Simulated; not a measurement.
# AlRu, 4 atoms: a single-point run on a GPU

The task is the ground state of AlRu in a cell of 4 atoms at the typed geometry. How long does it take, and what comes out?

Program: an electronic-structure code early development. Level of theory: run time, single point, PBE, PAW. These are calculated values, not measurements.

**1. The system as given**

Symmetry: Pm-3m, No. 221, cubic system. The conventional cell has a = 3.001 Å, b = 3.001 Å, c = 3.001 Å, α = 90.00°, β = 90.00°, γ = 90.00°. Ru (site symmetry m-3m) is surrounded by 8 Al at 2.60 Å. Around Al (site symmetry m-3m) lie 8 Ru at 2.60 Å.

Coordinates:

```
CELL_PARAMETERS angstrom
0.00000 3.00145 3.00145
3.00145 0.00000 3.00145
3.00145 3.00145 0.00000
ATOMIC_POSITIONS crystal
Ru 0.00000 0.00000 0.00000
Ru 0.50000 0.50000 0.50000
Al 0.25000 0.25000 0.25000
Al 0.75000 0.75000 0.75000
```

**2. The run**

input.yaml

```yaml
crystal:
  lattice:
    - [0, 3.001446635343, 3.001446635343]
    - [3.001446635343, 0, 3.001446635343]
    - [3.001446635343, 3.001446635343, 0]
  atoms:
    - { symbol: Ru, position: [0, 0, 0], spin: 1 }
    - { symbol: Ru, position: [0.5, 0.5, 0.5], spin: -1 }
    - { symbol: Al, position: [0.25, 0.25, 0.25] }
    - { symbol: Al, position: [0.75, 0.75, 0.75] }
kpoints:
  mp_grid: { grid: [5, 5, 5], shift: [0, 0, 0] }
hamiltonian:
  xc: pbe
  dispersion: none
  pseudopotentials: { kind: paw }
magnetization:
  spin_polarized: true
scf:
  occupations: { method: fermi_dirac, width: "0.05 eV" }
output:
  forces: true
  stress: true
```

Run with:

```bash
dft run input --backend cuda --devices 0, --threads 5 --events-out ev
```

The file ev holds the program's event stream: a line an event, wall_s in seconds from launch. This is an excerpt: events on set-up of hardware, phases and memory, routine notices, empty fields, the tables of k points, levels and occupations and some bookkeeping fields are left out, and numbers are rounded. Long arrays show their count and first entries.

ev:

```text
{"event":"step_started","wall_s":0.040,"data":{"kind":"scf"}}
{"event":"scf_started","wall_s":0.904,"data":{"index":0,"role":"production"}}
{"event":"setup","wall_s":0.936,"data":{"n_atoms":4,"n_el":38.0,"n_k":10,"n_k_mesh":125,"folded_by_time_reversal":false,"n_antiunitary_ops":0,"initial_density":"atomic_superposition","n_pw_gamma":1067,"n_alloc":2,"k_batch":10,"species":[{"symbol":"Ru","nonlocal_form":{"tabulated_projectors":{"radial_projectors":[{"l":0,"count":3},{"l":1,"count":2},{"l":2,"count":2},{"l":3,"count":1}]}}},{"symbol":"Al","nonlocal_form":{"tabulated_projectors":{"radial_projectors":[{"l":0,"count":2},{"l":1,"count":2},{"l":2,"count":1}]}}}],"paw_one_centre_angular_grids":[{"symbol":"Ru","lebedev_points":590},{"symbol":"Al","lebedev_points":590}],"projector_cells":{"n_cells":1,"n_pools":1,"resident_cells":1,"residency":"resident"},"max_iter":100,"dr2_threshold_ev":1e-07,"energy_gate_ev":0.0001,"density_gate_e_per_ang3":0.0001,"memory":{"phase":"scf loop","residency_gib" [...]
{"event":"scf_iter","wall_s":1.082,"data":{"iter":1,"output_side_evaluated":false,"harris_foulkes_ev":-12836.871041,"e_count_term_ev":0.0,"delta":0.05251,"dr2_ev":4.228459,"dr2_mag_ev":0.454539,"dr2_mag_gated":true,"dr2_onsite_ev":0.05209,"dr2_onsite_gated":true,"dr2_pauli_tau_gated":false,"ethr_ev":0.01115,"mixer_reset":true,"mag_mub":-0.0001618,"minority_exchange_residual_ev":0.0,"beta_mag":0.3,"m_abs_mub":0.334877,"diag":{"n_sweeps_mean":2.0,"n_hpsi":2337,"n_hpsi_hi":2337,"max_res_ev":0.930534,"ethr_eff_ev":0.01115,"notcnv":0,"deferred":0,"dependent":0,"truncated":0,"double_width_solves":0,"n_k_pools":1,"n_density_pools":1,"spin_down_copied":false},"msr1":{"sigma":0.3,"beta_p":1.0},"dr2_mag_threshold_ev":1.667e-09,"dr2_mag_threshold_reading_ev":0.454539,"discarded_pass":{"ethr_ev":0.1,"density_residual_energy_ev":4.238637}}}
{"event":"scf_iter","wall_s":1.120,"data":{"iter":2,"output_side_evaluated":false,"harris_foulkes_ev":-12835.574481,"e_count_term_ev":0.0,"abs_delta_harris_foulkes_plus_count_term_ev":1.296559,"delta":0.0356,"dr2_ev":1.641978,"dr2_mag_ev":0.252583,"dr2_mag_gated":true,"dr2_onsite_ev":0.02363,"dr2_onsite_gated":true,"dr2_pauli_tau_gated":false,"band_drift_ev":0.953654,"ethr_ev":0.01113,"mixer_reset":false,"mag_mub":-0.0007076,"minority_exchange_residual_ev":0.0,"beta_mag":0.561891,"m_abs_mub":0.265158,"diag":{"n_sweeps_mean":2.3,"n_hpsi":970,"n_hpsi_hi":970,"max_res_ev":0.743328,"ethr_eff_ev":0.01113,"notcnv":0,"deferred":2,"dependent":0,"truncated":0,"double_width_solves":0,"n_k_pools":1,"n_density_pools":1,"spin_down_copied":false},"realised_step":{"norm":2198.863842,"residual_ratio":0.633764},"msr1":{"solve":{"alpha":2.23785,"effective_rank":1.0, [...]
{"event":"scf_iter","wall_s":1.204,"data":{"iter":3,"output_side_evaluated":false,"harris_foulkes_ev":-12834.765472,"e_count_term_ev":0.0,"abs_delta_harris_foulkes_plus_count_term_ev":0.80901,"delta":0.008494,"dr2_ev":0.04533,"dr2_mag_ev":0.01691,"dr2_mag_gated":true,"dr2_onsite_ev":0.0002077,"dr2_onsite_gated":true,"dr2_pauli_tau_gated":false,"band_drift_ev":1.479547,"ethr_ev":0.0001161,"mixer_reset":false,"mag_mub":-0.0003769,"minority_exchange_residual_ev":0.0,"beta_mag":0.780946,"m_abs_mub":0.06915,"diag":{"n_sweeps_mean":2.95,"n_hpsi":2211,"n_hpsi_hi":2211,"max_res_ev":0.149242,"ethr_eff_ev":0.0001161,"notcnv":0,"deferred":0,"dependent":0,"truncated":0,"double_width_solves":0,"n_k_pools":1,"n_density_pools":1,"spin_down_copied":false},"realised_step":{"norm":4072.53429,"residual_ratio":0.19416},"period2_ratio":1.849271,"msr1":{"solve":{"alpha" [...]
{"event":"scf_iter","wall_s":1.258,"data":{"iter":4,"output_side_evaluated":false,"harris_foulkes_ev":-12834.955434,"e_count_term_ev":0.0,"abs_delta_harris_foulkes_plus_count_term_ev":0.189962,"delta":0.003491,"dr2_ev":0.04417,"dr2_mag_ev":1.632e-05,"dr2_mag_gated":true,"dr2_onsite_ev":5.676e-05,"dr2_onsite_gated":true,"dr2_pauli_tau_gated":false,"band_drift_ev":0.32984,"ethr_ev":0.0001161,"mixer_reset":false,"mag_mub":0.0002411,"minority_exchange_residual_ev":0.0,"beta_mag":0.890473,"m_abs_mub":0.005149,"diag":{"n_sweeps_mean":2.95,"n_hpsi":1009,"n_hpsi_hi":1009,"max_res_ev":0.129836,"ethr_eff_ev":0.0001161,"notcnv":0,"deferred":0,"dependent":0,"truncated":0,"double_width_solves":0,"n_k_pools":1,"n_density_pools":1,"spin_down_copied":false},"realised_step":{"norm":1377.231637,"residual_ratio":0.772431},"period2_ratio":1.401334,"msr1":{"solve":{"al [...]
{"event":"scf_iter","wall_s":1.302,"data":{"iter":5,"output_side_evaluated":false,"harris_foulkes_ev":-12834.988891,"e_count_term_ev":0.0,"abs_delta_harris_foulkes_plus_count_term_ev":0.03346,"delta":0.001261,"dr2_ev":0.006173,"dr2_mag_ev":6.468e-05,"dr2_mag_gated":true,"dr2_onsite_ev":1.543e-06,"dr2_onsite_gated":true,"dr2_pauli_tau_gated":false,"band_drift_ev":0.240813,"ethr_ev":0.0001161,"mixer_reset":false,"mag_mub":0.0001586,"minority_exchange_residual_ev":0.0,"beta_mag":0.945236,"m_abs_mub":0.0051,"diag":{"n_sweeps_mean":3.8,"n_hpsi":1286,"n_hpsi_hi":1286,"max_res_ev":1.265376,"ethr_eff_ev":0.0001161,"notcnv":0,"deferred":2,"dependent":0,"truncated":0,"double_width_solves":0,"n_k_pools":1,"n_density_pools":1,"spin_down_copied":false},"realised_step":{"norm":515.844056,"residual_ratio":0.372654},"period2_ratio":0.772167,"msr1":{"solve":{"alpha [...]
{"event":"scf_iter","wall_s":1.354,"data":{"iter":6,"output_side_evaluated":false,"harris_foulkes_ev":-12834.983933,"e_count_term_ev":0.0,"abs_delta_harris_foulkes_plus_count_term_ev":0.004957,"delta":0.0007237,"dr2_ev":0.001286,"dr2_mag_ev":1.201e-06,"dr2_mag_gated":true,"dr2_onsite_ev":8.78e-07,"dr2_onsite_gated":true,"dr2_pauli_tau_gated":false,"band_drift_ev":0.152226,"ethr_ev":1.624e-05,"mixer_reset":false,"mag_mub":2.307e-05,"minority_exchange_residual_ev":0.0,"beta_mag":0.972618,"m_abs_mub":0.0009392,"diag":{"n_sweeps_mean":4.1,"n_hpsi":1413,"n_hpsi_hi":1413,"max_res_ev":0.0485,"ethr_eff_ev":1.624e-05,"notcnv":0,"deferred":0,"dependent":0,"truncated":0,"double_width_solves":0,"n_k_pools":1,"n_density_pools":1,"spin_down_copied":false},"realised_step":{"norm":366.558527,"residual_ratio":0.465764},"period2_ratio":1.750839,"msr1":{"solve":{"alp [...]
{"event":"scf_iter","wall_s":1.400,"data":{"iter":7,"output_side_evaluated":false,"harris_foulkes_ev":-12834.9876,"e_count_term_ev":0.0,"abs_delta_harris_foulkes_plus_count_term_ev":0.003666,"delta":0.0002601,"dr2_ev":0.0001978,"dr2_mag_ev":4.596e-09,"dr2_mag_gated":true,"dr2_onsite_ev":4.135e-07,"dr2_onsite_gated":true,"dr2_pauli_tau_gated":false,"band_drift_ev":0.05193,"ethr_ev":3.385e-06,"mixer_reset":false,"mag_mub":1.37e-05,"minority_exchange_residual_ev":0.0,"beta_mag":0.986309,"m_abs_mub":0.0001453,"diag":{"n_sweeps_mean":3.7,"n_hpsi":1108,"n_hpsi_hi":1108,"max_res_ev":0.03283,"ethr_eff_ev":3.385e-06,"notcnv":0,"deferred":0,"dependent":0,"truncated":0,"double_width_solves":0,"n_k_pools":1,"n_density_pools":1,"spin_down_copied":false},"realised_step":{"norm":98.122628,"residual_ratio":0.391472},"period2_ratio":0.615759,"msr1":{"solve":{"alpha [...]
{"event":"scf_iter","wall_s":1.445,"data":{"iter":8,"output_side_evaluated":false,"harris_foulkes_ev":-12834.988076,"e_count_term_ev":0.0,"abs_delta_harris_foulkes_plus_count_term_ev":0.0004762,"delta":6.934e-05,"dr2_ev":1.453e-05,"dr2_mag_ev":4.737e-09,"dr2_mag_gated":true,"dr2_onsite_ev":2.641e-08,"dr2_onsite_gated":true,"dr2_pauli_tau_gated":false,"band_drift_ev":0.02089,"ethr_ev":5.205e-07,"mixer_reset":false,"mag_mub":1.048e-05,"minority_exchange_residual_ev":0.0,"beta_mag":0.993155,"m_abs_mub":6.695e-05,"diag":{"n_sweeps_mean":3.9,"n_hpsi":1187,"n_hpsi_hi":1187,"max_res_ev":0.03753,"ethr_eff_ev":5.205e-07,"notcnv":0,"deferred":0,"dependent":0,"truncated":0,"double_width_solves":0,"n_k_pools":1,"n_density_pools":1,"spin_down_copied":false},"realised_step":{"norm":42.520384,"residual_ratio":0.269104},"period2_ratio":1.608774,"msr1":{"solve":{"a [...]
{"event":"scf_iter","wall_s":1.489,"data":{"iter":9,"output_side_evaluated":false,"harris_foulkes_ev":-12834.988109,"e_count_term_ev":0.0,"abs_delta_harris_foulkes_plus_count_term_ev":3.353e-05,"delta":1.818e-05,"dr2_ev":9.432e-07,"dr2_mag_ev":5.952e-10,"dr2_mag_gated":true,"dr2_onsite_ev":6.695e-10,"dr2_onsite_gated":true,"dr2_pauli_tau_gated":false,"band_drift_ev":0.00573,"ethr_ev":3.822e-08,"mixer_reset":false,"mag_mub":9.336e-06,"minority_exchange_residual_ev":0.0,"beta_mag":0.969976,"m_abs_mub":2.197e-05,"diag":{"n_sweeps_mean":3.9,"n_hpsi":1127,"n_hpsi_hi":1127,"max_res_ev":0.03965,"ethr_eff_ev":3.822e-08,"notcnv":0,"deferred":0,"dependent":0,"truncated":0,"double_width_solves":0,"n_k_pools":1,"n_density_pools":1,"spin_down_copied":false},"realised_step":{"norm":13.667544,"residual_ratio":0.255834},"period2_ratio":1.405997,"msr1":{"solve":{"a [...]
{"event":"scf_iter","wall_s":1.549,"data":{"iter":10,"output_side_evaluated":false,"harris_foulkes_ev":-12834.98811,"e_count_term_ev":0.0,"abs_delta_harris_foulkes_plus_count_term_ev":8.867e-07,"delta":2.022e-06,"dr2_ev":6e-09,"dr2_mag_ev":1.331e-11,"dr2_mag_gated":true,"dr2_onsite_ev":3.892e-11,"dr2_onsite_gated":true,"dr2_pauli_tau_gated":false,"band_drift_ev":0.001775,"ethr_ev":2.482e-09,"mixer_reset":false,"mag_mub":4.599e-06,"minority_exchange_residual_ev":0.0,"beta_mag":0.984988,"m_abs_mub":5.293e-06,"diag":{"n_sweeps_mean":3.9,"n_hpsi":1224,"n_hpsi_hi":1224,"max_res_ev":0.03741,"ethr_eff_ev":2.482e-09,"notcnv":0,"deferred":0,"dependent":0,"truncated":0,"double_width_solves":0,"n_k_pools":1,"n_density_pools":1,"spin_down_copied":false},"realised_step":{"norm":3.67112,"residual_ratio":0.08012},"period2_ratio":1.507186,"msr1":{"solve":{"alpha": [...]
{"event":"scf_iter","wall_s":1.789,"data":{"iter":11,"free_energy_ev":-12834.98811,"output_side_evaluated":true,"harris_foulkes_ev":-12834.98811,"e_count_term_ev":0.0,"abs_delta_harris_foulkes_plus_count_term_ev":6.631e-08,"delta":3.389e-06,"dr2_ev":3.885e-08,"dr2_mag_ev":5.024e-13,"dr2_mag_gated":true,"dr2_onsite_ev":2.566e-11,"dr2_onsite_gated":true,"dr2_pauli_tau_gated":false,"band_drift_ev":0.0003029,"ethr_ev":1.579e-11,"mixer_reset":false,"mag_mub":2.616e-06,"minority_exchange_residual_ev":0.0,"m_abs_mub":2.82e-06,"diag":{"n_sweeps_mean":3.9,"n_hpsi":1212,"n_hpsi_hi":1212,"max_res_ev":0.03618,"ethr_eff_ev":1.579e-11,"notcnv":0,"deferred":0,"dependent":0,"truncated":0,"double_width_solves":0,"n_k_pools":1,"n_density_pools":1,"spin_down_copied":false},"dr2_mag_threshold_ev":3.8e-11,"dr2_mag_threshold_reading_ev":5.024e-13}}
{"event":"scf_done","wall_s":1.789,"data":{"n_iterations":11,"n_hpsi":15812,"n_hpsi_bands":0,"free_energy_ev":-12834.98811,"lagrangian_ev":-12834.98811,"components":{"e_band":-250.02003,"e_kinetic":975.49291,"e_local":-3642.185762,"e_nonlocal":850.751716,"e_hartree":1321.423996,"e_xc":-418.466062,"e_vxc":-492.326113,"e_exx":0.0,"e_hubbard":0.0,"e_vhub":0.0,"e_paw":-7945.41187,"e_vpaw":-584.58906,"e_augmentation_tail":0.001329,"e_vtau":0.0,"e_constraint_dc":0.0,"e_ewald":-3976.558995,"e_disp":0.0,"e_smearing":-0.03537,"e_veff_alias":0.0,"e_penalty":0.0},"n_electrons":38.0,"spin_occupation_sums":[19.000001,18.999999],"spin_contamination":1.066e-13,"fermi_energy_ev":15.82429,"magnetization_mub":2.616e-06,"absolute_magnetization_mub":2.82e-06,"site_moments_mub":[1.315e-06,1.102e-06,-2.586e-08,-2.586e-08],"n_hpsi_unsolved_levels":188,"missing_band_searc [...]
{"event":"nscf","wall_s":2.980,"data":{"n_k":10,"n_bands":24,"n_guard_bands":0,"n_alloc":2,"k_batch":10,"real_solve":{"used":false,"reason":"eigen_batch"}}}
[... left out: 1 notice ...]
{"event":"finished","wall_s":3.269,"data":{"n_pw":1067,"n_kpoints":10,"n_symmetry_ops":48,"n_electrons":38.0,"spin_occupation_sums":[19.000001,18.999999],"spin_contamination":1.066e-13,"fermi_energy_ev":15.82429,"magnetization_mub":2.616e-06,"absolute_magnetization_mub":2.82e-06,"site_moments_mub":[1.315e-06,1.102e-06,-2.586e-08,-2.586e-08],"n_hpsi_unsolved_levels":188,"missing_band_search":"none_missing","greatest_one_centre_occupation":{"electrons":0.999584,"limit":2.0,"site":1,"element":"Ru","l":0},"n_iterations":11,"n_hpsi":18904,"n_hpsi_bands":3092,"eigensolver":"davidson","preconditioner":"Kerker","mixing_algorithm":"MSR1","scf_correction_max_component_ev_ang":0.0,"stress_scf_correction":{"not_covered":{"one_centre":true,"spin_polarization_response":true,"moment_direction_response":false,"hubbard_occupation_response":false}},"stress_pulay_cor [...]
{"event":"device_alloc_peak","wall_s":3.280,"data":{"alloc_peak_gib":[0.367693]}}
{"event":"step_finished","wall_s":3.280,"data":{"kind":"scf"}}
```

It took 4 s on 1 × NVIDIA GB300 Max-Q with 5 threads of Arm Neoverse V2 (Grace), shared host; peak host memory 1.5 GiB. GPU memory at its peak: 0.37 GiB.

**3. What the events give**

Residual in the first SCF:

pass, log10 dr2 and a bar:
```
        1        0.6 ##############################
        2        0.2 #############################
        3       -1.3 #######################
        4       -1.4 #######################
        5       -2.2 ####################
        6       -2.9 ##################
        7       -3.7 ###############
        8       -4.8 ###########
        9       -6.0 #######
       10       -8.2 
       11       -7.4 ###
```

Where the time went, from the events:

```csv
stage,seconds,share (%)
start-up,0.9,28
first SCF,0.88,27
all after it,1.5,45
```

**4. Results**

```
                      quantity                                                                                value
time per pass of the first SCF                                                                               0.08 s
                   free energy                                                  -12834.9881 eV (-3208.7470 eV/atom)
          electrons solved for                                                                                   38
             SCF passes in all                                                                                   11
                 largest force                                                                           0.000 eV/Å
                      pressure                                                                             0.80 GPa
                     wall time  4 s (1 × NVIDIA GB300 Max-Q with 5 threads of Arm Neoverse V2 (Grace), shared host)
```

In words: The largest share of the engine's clock (45 %) was the work after the first SCF.
